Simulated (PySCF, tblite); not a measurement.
# C4H5NO2: deprotonation, part 2 of 4

tblite 0.8.0 and PySCF 2.14.0. Atoms count from 0. The steps go on from the part before.

## Step 10: Harmonic vibrations (C4H4NO2−, CO/C([O-])=C\C#N): PBE0-D3(BJ)/ma-def2-SVP

What the job is given:

```
{"job": {"xc": "PBE0", "basis": "ma-def2-SVP", "d3": "d3bj", "grid": 2, "kind": "hessian"}, "charge": -1, "multiplicity": 1}
C     -1.999539     0.459776    -0.370848
O     -0.624644     0.599254    -0.172804
C      0.047464    -0.556013     0.198549
O     -0.599061    -1.594536     0.360118
C      1.436427    -0.375359     0.348427
C      2.117999     0.828225     0.147907
N      2.735456     1.814590    -0.008427
H     -2.382881     1.461125    -0.619046
H     -2.513072     0.079890     0.529220
H     -2.231543    -0.235024    -1.197807
H      2.013714    -1.252568     0.643472
```

Log:

```text
coarse grid: 10064 points
cycle   1  E = -359.1912054850  dE =  9.802e-01  |g| = 9.004e-01  |ddm| = 4.850e+00
cycle   2  E = -358.8099866467  dE =  3.812e-01  |g| = 1.659e+00  |ddm| = 5.598e+00
cycle   3  E = -359.3429186823  dE = -5.329e-01  |g| = 2.781e-01  |ddm| = 4.448e+00
cycle   4  E = -359.3598052373  dE = -1.689e-02  |g| = 7.964e-02  |ddm| = 5.408e-01
cycle   5  E = -359.3607770055  dE = -9.718e-04  |g| = 3.566e-02  |ddm| = 1.023e-01
cycle   6  E = -359.3610329343  dE = -2.559e-04  |g| = 1.239e-02  |ddm| = 5.804e-02
cycle   7  E = -359.3610647891  dE = -3.185e-05  |g| = 3.741e-03  |ddm| = 1.947e-02
cycle   8  E = -359.3610676187  dE = -2.830e-06  |g| = 8.996e-04  |ddm| = 6.863e-03
final grid: 99728 points
cycle   9  E = -359.4211857833  dE = -8.381e-06  |g| = 1.156e-02  |ddm| = 9.429e-02
cycle  10  E = -359.4211439469  dE =  4.184e-05  |g| = 1.860e-02  |ddm| = 4.035e-02
cycle  11  E = -359.4212117340  dE = -6.779e-05  |g| = 1.914e-03  |ddm| = 2.875e-02
cycle  12  E = -359.4212124675  dE = -7.334e-07  |g| = 3.519e-04  |ddm| = 3.392e-03
cycle  13  E = -359.4212124920  dE = -2.457e-08  |g| = 1.049e-04  |ddm| = 7.291e-04
cycle  14  E = -359.4212124938  dE = -1.762e-09  |g| = 5.385e-05  |ddm| = 2.380e-04
cycle  15  E = -359.4212124944  dE = -6.207e-10  |g| = 1.690e-05  |ddm| = 6.845e-05
cycle  16  E = -359.4212124945  dE = -6.287e-11  |g| = 4.165e-06  |ddm| = 3.088e-05
converged SCF energy = -359.4212124945

mode    cm-1
  1      91.8
  2     130.0
  3     140.7
  4     162.2
  5     313.3
  6     427.7
  7     545.4
  8     546.4
  9     571.0
 10     722.0
 11     774.9
 12     833.7
 13    1086.3
 14    1165.9
 15    1173.2
 16    1198.2
 17    1266.3
 18    1403.6
 19    1444.1
 20    1457.5
 21    1484.1
 22    1742.0
 23    2275.2
 24    3021.3
 25    3096.5
 26    3136.7
 27    3226.7
ZPE 199.997  H(298)-E 221.306  G(298)-E 117.303 kJ/mol  S 348.83 J/(mol K)
```

It took 3.5 min on 1 thread of Intel Xeon 6975P-C, shared host; peak memory 2.1 GiB.

Zero-point energy 200.00 kJ/mol (xTB gave 191.69).

## Step 11: Single point (C4H4NO2−, CO/C([O-])=C\C#N): wB97X-D3(BJ)/ma-def2-TZVP

Geometry: PBE0-D3(BJ)/ma-def2-SVP.

The job, as its differences from that of step 10:

```diff
@@ -1,2 +1,2 @@
-{"job": {"xc": "PBE0", "basis": "ma-def2-SVP", "d3": "d3bj", "grid": 2, "kind": "hessian"}, "charge": -1, "multiplicity": 1}
+{"job": {"kind": "sp", "xc": "wB97X", "basis": "ma-def2-TZVP", "d3": "d3bj", "grid": 2}, "charge": -1, "multiplicity": 1}
 C     -1.999539     0.459776    -0.370848
```

Log:

```text
coarse grid: 10064 points
cycle   1  E = -360.1164383225  dE =  1.174e+00  |g| = 1.030e+00  |ddm| = 2.712e+00
cycle   2  E = -360.0078315278  dE =  1.086e-01  |g| = 1.360e+00  |ddm| = 2.086e+00
cycle   3  E = -360.3259543299  dE = -3.181e-01  |g| = 1.411e-01  |ddm| = 1.155e+00
cycle   4  E = -360.3293227815  dE = -3.368e-03  |g| = 7.070e-02  |ddm| = 1.742e-01
cycle   5  E = -360.3302620521  dE = -9.393e-04  |g| = 1.616e-02  |ddm| = 7.423e-02
cycle   6  E = -360.3303243665  dE = -6.231e-05  |g| = 5.638e-03  |ddm| = 2.765e-02
cycle   7  E = -360.3303346366  dE = -1.027e-05  |g| = 2.475e-03  |ddm| = 1.121e-02
cycle   8  E = -360.3303366686  dE = -2.032e-06  |g| = 1.049e-03  |ddm| = 5.208e-03
final grid: 99728 points
cycle   9  E = -360.3210739266  dE = -4.557e-05  |g| = 6.546e-03  |ddm| = 9.609e-02
cycle  10  E = -360.3210726983  dE =  1.228e-06  |g| = 7.141e-03  |ddm| = 1.021e-02
cycle  11  E = -360.3210807191  dE = -8.021e-06  |g| = 5.146e-04  |ddm| = 4.398e-03
cycle  12  E = -360.3210807588  dE = -3.975e-08  |g| = 4.295e-04  |ddm| = 8.710e-04
cycle  13  E = -360.3210808000  dE = -4.114e-08  |g| = 8.618e-05  |ddm| = 4.704e-04
cycle  14  E = -360.3210808035  dE = -3.541e-09  |g| = 3.559e-05  |ddm| = 2.181e-04
converged SCF energy = -360.3210808035
```

It took 13 s on 1 thread of Intel Xeon 6975P-C, shared host; peak memory 1.1 GiB.

## Step 12: Single point (C4H5NO2): wB97X-D3(BJ)/ma-def2-TZVP in 1,4-dioxane

Geometry: PBE0-D3(BJ)/ma-def2-SVP.

What the job is given:

```
{"job": {"kind": "sp", "xc": "wB97X", "basis": "ma-def2-TZVP", "d3": "d3bj", "grid": 2, "solvent": "1,4-dioxane"}, "charge": 0, "multiplicity": 1}
C     -1.985444     0.509089    -0.084398
O     -0.569024     0.501359     0.045103
C      0.038241    -0.660332    -0.141395
O     -0.516402    -1.695656    -0.394211
C      1.544042    -0.565337     0.042303
C      2.121014     0.764018    -0.085185
N      2.609639     1.806172    -0.194575
H     -2.301029     1.537613     0.120020
H     -2.442413    -0.185441     0.634672
H     -2.278118     0.213212    -1.101841
H      2.012865    -1.251142    -0.678717
H      1.774098    -0.962583     1.045506
```

Log:

```text
final grid: 105104 points
cycle   1  E = -360.8837107581  dE = -3.318e-04  |g| = 3.110e-02  |ddm| = 1.595e-01
cycle   2  E = -360.8835495876  dE =  1.612e-04  |g| = 4.313e-02  |ddm| = 5.950e-02
cycle   3  E = -360.8839081642  dE = -3.586e-04  |g| = 2.397e-03  |ddm| = 2.328e-02
cycle   4  E = -360.8839103497  dE = -2.186e-06  |g| = 1.271e-03  |ddm| = 1.177e-02
cycle   5  E = -360.8839107285  dE = -3.788e-07  |g| = 3.733e-04  |ddm| = 3.356e-03
cycle   6  E = -360.8839107646  dE = -3.610e-08  |g| = 7.823e-05  |ddm| = 1.023e-03
cycle   7  E = -360.8839107675  dE = -2.897e-09  |g| = 6.095e-05  |ddm| = 2.819e-04
converged SCF energy = -360.8839107675
```

Run time: 11 s. Hardware: 1 thread of Intel Xeon 6975P-C, shared host; peak memory 1.4 GiB.

## Step 13: Single point (C4H4NO2−, CO/C([O-])=C\C#N): wB97X-D3(BJ)/ma-def2-TZVP in 1,4-dioxane

Geometry: PBE0-D3(BJ)/ma-def2-SVP.

What the job is given:

```
{"job": {"kind": "sp", "xc": "wB97X", "basis": "ma-def2-TZVP", "d3": "d3bj", "grid": 2, "solvent": "1,4-dioxane"}, "charge": -1, "multiplicity": 1}
C     -1.999539     0.459776    -0.370848
O     -0.624644     0.599254    -0.172804
C      0.047464    -0.556013     0.198549
O     -0.599061    -1.594536     0.360118
C      1.436427    -0.375359     0.348427
C      2.117999     0.828225     0.147907
N      2.735456     1.814590    -0.008427
H     -2.382881     1.461125    -0.619046
H     -2.513072     0.079890     0.529220
H     -2.231543    -0.235024    -1.197807
H      2.013714    -1.252568     0.643472
```

Log:

```text
final grid: 99728 points
cycle   1  E = -360.3699476473  dE = -5.805e-04  |g| = 1.569e-02  |ddm| = 2.828e-01
cycle   2  E = -360.3699754261  dE = -2.778e-05  |g| = 1.607e-02  |ddm| = 1.078e-01
cycle   3  E = -360.3700243218  dE = -4.890e-05  |g| = 3.583e-03  |ddm| = 1.561e-02
cycle   4  E = -360.3700284433  dE = -4.121e-06  |g| = 1.292e-03  |ddm| = 2.063e-02
cycle   5  E = -360.3700291643  dE = -7.210e-07  |g| = 4.665e-04  |ddm| = 9.616e-03
cycle   6  E = -360.3700292332  dE = -6.891e-08  |g| = 1.491e-04  |ddm| = 1.507e-03
cycle   7  E = -360.3700292477  dE = -1.449e-08  |g| = 6.403e-05  |ddm| = 7.299e-04
cycle   8  E = -360.3700292504  dE = -2.716e-09  |g| = 3.073e-05  |ddm| = 3.776e-04
converged SCF energy = -360.3700292504
```

It took 11 s on 1 thread of Intel Xeon 6975P-C, shared host; peak memory 1.3 GiB.

## Step 14: Single point (C4H5NO2): wB97X-D3(BJ)/ma-def2-TZVP in toluene

Geometry: PBE0-D3(BJ)/ma-def2-SVP.

What the job is given:

```
{"job": {"kind": "sp", "xc": "wB97X", "basis": "ma-def2-TZVP", "d3": "d3bj", "grid": 2, "solvent": "toluene"}, "charge": 0, "multiplicity": 1}
C     -1.985444     0.509089    -0.084398
O     -0.569024     0.501359     0.045103
C      0.038241    -0.660332    -0.141395
O     -0.516402    -1.695656    -0.394211
C      1.544042    -0.565337     0.042303
C      2.121014     0.764018    -0.085185
N      2.609639     1.806172    -0.194575
H     -2.301029     1.537613     0.120020
H     -2.442413    -0.185441     0.634672
H     -2.278118     0.213212    -1.101841
H      2.012865    -1.251142    -0.678717
H      1.774098    -0.962583     1.045506
```

Log:

```text
final grid: 105104 points
cycle   1  E = -360.8842133833  dE = -3.818e-04  |g| = 3.309e-02  |ddm| = 1.705e-01
cycle   2  E = -360.8840350340  dE =  1.783e-04  |g| = 4.568e-02  |ddm| = 6.378e-02
cycle   3  E = -360.8844374242  dE = -4.024e-04  |g| = 2.596e-03  |ddm| = 2.468e-02
cycle   4  E = -360.8844400100  dE = -2.586e-06  |g| = 1.367e-03  |ddm| = 1.287e-02
cycle   5  E = -360.8844404471  dE = -4.371e-07  |g| = 3.982e-04  |ddm| = 3.602e-03
cycle   6  E = -360.8844404882  dE = -4.112e-08  |g| = 8.365e-05  |ddm| = 1.097e-03
cycle   7  E = -360.8844404915  dE = -3.310e-09  |g| = 6.515e-05  |ddm| = 3.037e-04
converged SCF energy = -360.8844404915
```

It took 12 s on 1 thread of Intel Xeon 6975P-C, shared host; peak memory 1.4 GiB.

## Step 15: Single point (C₄H₄NO₂−, CO/C([O-])=C\C#N): wB97X-D3(BJ)/ma-def2-TZVP in toluene

Geometry: PBE0-D3(BJ)/ma-def2-SVP.

What the job is given:

```
{"job": {"kind": "sp", "xc": "wB97X", "basis": "ma-def2-TZVP", "d3": "d3bj", "grid": 2, "solvent": "toluene"}, "charge": -1, "multiplicity": 1}
C     -1.999539     0.459776    -0.370848
O     -0.624644     0.599254    -0.172804
C      0.047464    -0.556013     0.198549
O     -0.599061    -1.594536     0.360118
C      1.436427    -0.375359     0.348427
C      2.117999     0.828225     0.147907
N      2.735456     1.814590    -0.008427
H     -2.382881     1.461125    -0.619046
H     -2.513072     0.079890     0.529220
H     -2.231543    -0.235024    -1.197807
H      2.013714    -1.252568     0.643472
```

Log:

```text
final grid: 99728 points
cycle   1  E = -360.3728492146  dE = -6.586e-04  |g| = 1.668e-02  |ddm| = 2.992e-01
cycle   2  E = -360.3728819004  dE = -3.269e-05  |g| = 1.701e-02  |ddm| = 1.144e-01
cycle   3  E = -360.3729367553  dE = -5.485e-05  |g| = 3.825e-03  |ddm| = 1.658e-02
cycle   4  E = -360.3729415136  dE = -4.758e-06  |g| = 1.382e-03  |ddm| = 2.214e-02
cycle   5  E = -360.3729423425  dE = -8.289e-07  |g| = 4.974e-04  |ddm| = 1.014e-02
cycle   6  E = -360.3729424218  dE = -7.932e-08  |g| = 1.603e-04  |ddm| = 1.580e-03
cycle   7  E = -360.3729424388  dE = -1.698e-08  |g| = 6.877e-05  |ddm| = 8.050e-04
cycle   8  E = -360.3729424420  dE = -3.175e-09  |g| = 3.283e-05  |ddm| = 4.090e-04
converged SCF energy = -360.3729424420
```

Wall time 11 s (1 thread of Intel Xeon 6975P-C, shared host); peak memory 1.3 GiB.

## Step 16: Relaxing the molecule with GFN2-xTB

This step treats C₄H₄NO₂−, `[CH2-]OC(=O)CC#N`.

What the job is given:

```
{"job": {"kind": "relax", "xc": "GFN2-xTB", "basis": "xTB"}, "charge": -1, "multiplicity": 1}
C     -1.969200     0.503000    -0.089700
O     -0.579800     0.510000     0.022100
C      0.055700    -0.667900    -0.138200
O     -0.518900    -1.681000    -0.414800
C      1.540800    -0.569200     0.053600
C      2.110000     0.762300    -0.094000
N      2.610100     1.812000    -0.205600
H     -2.431000    -0.176400     0.639700
H     -2.269100     0.206400    -1.103100
H      2.003500    -1.253800    -0.673400
H      1.767200    -0.966600     1.038600
```

Log:

```text
step      E/eV     max force
  0    -591.65268    3.136
  1    -591.86894    2.073
  2    -591.91046    3.308
  3    -591.96631    1.927
  4    -592.00143    0.630
  5    -592.01295    0.338
  6    -592.02026    0.133
  7    -592.02139    0.110
  8    -592.02253    0.107
  9    -592.02327    0.108
 10    -592.02437    0.113
 11    -592.02532    0.099
 12    -592.02624    0.083
 13    -592.02693    0.065
 14    -592.02737    0.048
 15    -592.02765    0.041
 16    -592.02786    0.037
 17    -592.02804    0.035
 18    -592.02820    0.033
 19    -592.02833    0.041
 20    -592.02845    0.042
 21    -592.02860    0.039
 22    -592.02878    0.039
 23    -592.02895    0.033
 24    -592.02911    0.035
 25    -592.02927    0.042
 26    -592.02956    0.056
 27    -592.03015    0.084
 28    -592.03152    0.159
 29    -592.03354    0.295
 30    -592.03672    0.298
 31    -592.03965    0.618
 32    -592.03529    0.674
 33    -592.05556    0.172
 34    -592.06219    0.320
 35    -592.06851    0.504
 36    -592.08344    0.428
 37    -592.12837    0.414
 38    -592.13256    0.776
 39    -592.14373    0.880
 40    -592.16580    0.251
 41    -592.17530    0.251
 42    -592.17176    0.821
 43    -592.18895    0.221
 44    -592.19286    0.208
 45    -592.19956    0.277
 46    -592.20274    0.305
 47    -592.20787    0.385
 48    -592.22940    0.492
 49    -592.24667    0.360
 50    -592.26052    0.439
 51    -592.28507    0.538
 52    -592.26445    1.045
 53    -592.31002    0.624
 54    -592.32066    0.230
 55    -592.33106    0.219
 56    -592.34864    0.454
 57    -592.35913    0.339
 58    -592.37243    0.338
 59    -592.38588    0.205
 60    -592.39067    0.250
 61    -592.39450    0.162
 62    -592.39793    0.295
 63    -592.39954    0.120
 64    -592.40137    0.143
 65    -592.40336    0.092
 66    -592.40481    0.100
 67    -592.40658    0.138
 68    -592.40819    0.110
 69    -592.40948    0.165
 70    -592.41027    0.075
 71    -592.41095    0.082
 72    -592.41178    0.078
 73    -592.41266    0.133
 74    -592.41399    0.199
 75    -592.41519    0.212
 76    -592.41609    0.151
 77    -592.41658    0.090
 78    -592.41692    0.067
 79    -592.41723    0.064
 80    -592.41751    0.087
 81    -592.41775    0.060
 82    -592.41798    0.056
 83    -592.41827    0.057
 84    -592.41866    0.089
 85    -592.41914    0.134
 86    -592.41958    0.089
 87    -592.41985    0.057
 88    -592.42002    0.040
 89    -592.42021    0.047
 90    -592.42057    0.074
 91    -592.42117    0.093
 92    -592.42186    0.060
 93    -592.42232    0.044
 94    -592.42250    0.037
 95    -592.42261    0.032
 96    -592.42275    0.040
 97    -592.42316    0.050
 98    -592.42342    0.045
 99    -592.42361    0.028
100    -592.42372    0.035
101    -592.42379    0.030
102    -592.42387    0.025
103    -592.42394    0.030
104    -592.42402    0.028
105    -592.42413    0.035
106    -592.42425    0.030
107    -592.42434    0.025
108    -592.42439    0.017
109    -592.42442    0.012
110    -592.42443    0.008
```

Relaxation path: (not every step is listed)

```csv
step,energy from step 0 (eV),largest force (eV/Å)
0,0.0000,3.1364
1,-0.2163,2.0733
2,-0.2578,3.3076
3,-0.3136,1.9268
4,-0.3487,0.6305
5,-0.3603,0.3384
6,-0.3676,0.1335
7,-0.3687,0.1096
8,-0.3698,0.1071
17,-0.3754,0.0350
26,-0.3769,0.0559
35,-0.4158,0.5040
44,-0.5402,0.2083
53,-0.6573,0.6243
62,-0.7452,0.2952
71,-0.7583,0.0820
80,-0.7648,0.0871
89,-0.7675,0.0472
98,-0.7707,0.0447
105,-0.7714,0.0345
106,-0.7716,0.0297
107,-0.7717,0.0251
108,-0.7717,0.0172
109,-0.7717,0.0123
110,-0.7717,0.0078
```

Close pairs (by a distance rule), those that changed most:

```csv
bond,before (Å),after (Å),change (Å)
C2–C4,1.501,1.568,+0.067
O1–C2,1.348,1.290,-0.058
C2–O3,1.197,1.238,+0.041
C4–C5,1.456,1.427,-0.029
C0–O1,1.394,1.420,+0.026
C5–N6,1.168,1.150,-0.018
C4–H9,1.101,1.093,-0.008
C4–H10,1.086,1.093,+0.006
```

The end geometry stands in the next job.

## Step 17: Infrared spectrum with GFN2-xTB

What the job is given:

```
{"job": {"kind": "ir", "xc": "GFN2-xTB", "basis": "xTB"}, "charge": -1, "multiplicity": 1}
C     -2.117912     0.060197     0.135052
O     -0.706518     0.157638     0.259499
C      0.121266    -0.704549    -0.224708
O     -0.065175    -1.632269    -1.022372
C      1.553225    -0.456963     0.363995
C      2.169199     0.572781    -0.408276
N      2.633814     1.406702    -1.050279
H     -2.387393    -0.500093    -0.769974
H     -2.477103     1.097227     0.059278
H      2.129403    -1.382210     0.287285
H      1.466541    -0.139760     1.405833
```

Log:

```text
mode    cm-1     km/mol
  1      49.6      6.15
  2     105.9     13.59
  3     214.1      8.49
  4     230.3     10.02
  5     330.1     18.21
  6     368.7      7.88
  7     372.3      3.27
  8     443.3     15.61
  9     540.2     17.34
 10     654.6     24.69
 11     805.1    228.72
 12     855.8    197.58
 13     904.4    205.53
 14    1000.5      8.65
 15    1023.0      2.20
 16    1091.7      4.43
 17    1167.5     67.33
 18    1189.1     12.73
 19    1226.5      7.73
 20    1397.1      2.74
 21    1449.8    108.36
 22    1710.3    592.78
 23    2354.5    685.97
 24    2828.6    489.80
 25    2866.7    243.46
 26    2952.9     29.07
 27    2955.2     36.63
ZPE 185.945  H(298)-E 208.018  G(298)-E 103.301 kJ/mol  S 351.22 J/(mol K)
```

Which atoms move in the most intense modes:

```csv
cm⁻¹,km/mol,atoms
805,228.7,"C0 31 %, O1 22 %, H7 12 %"
856,197.6,"C4 23 %, O3 20 %, O1 16 %, C2 15 %"
904,205.5,"C4 25 %, H9 15 %, H10 14 %, H8 11 %"
1450,108.4,"H7 46 %, H8 44 %"
1710,592.8,"C2 66 %, O3 25 %"
2354,686.0,"C5 61 %, N6 38 %"
2829,489.8,H8 91 %
2867,243.5,H7 90 %
```

[end of part 2 of 4]
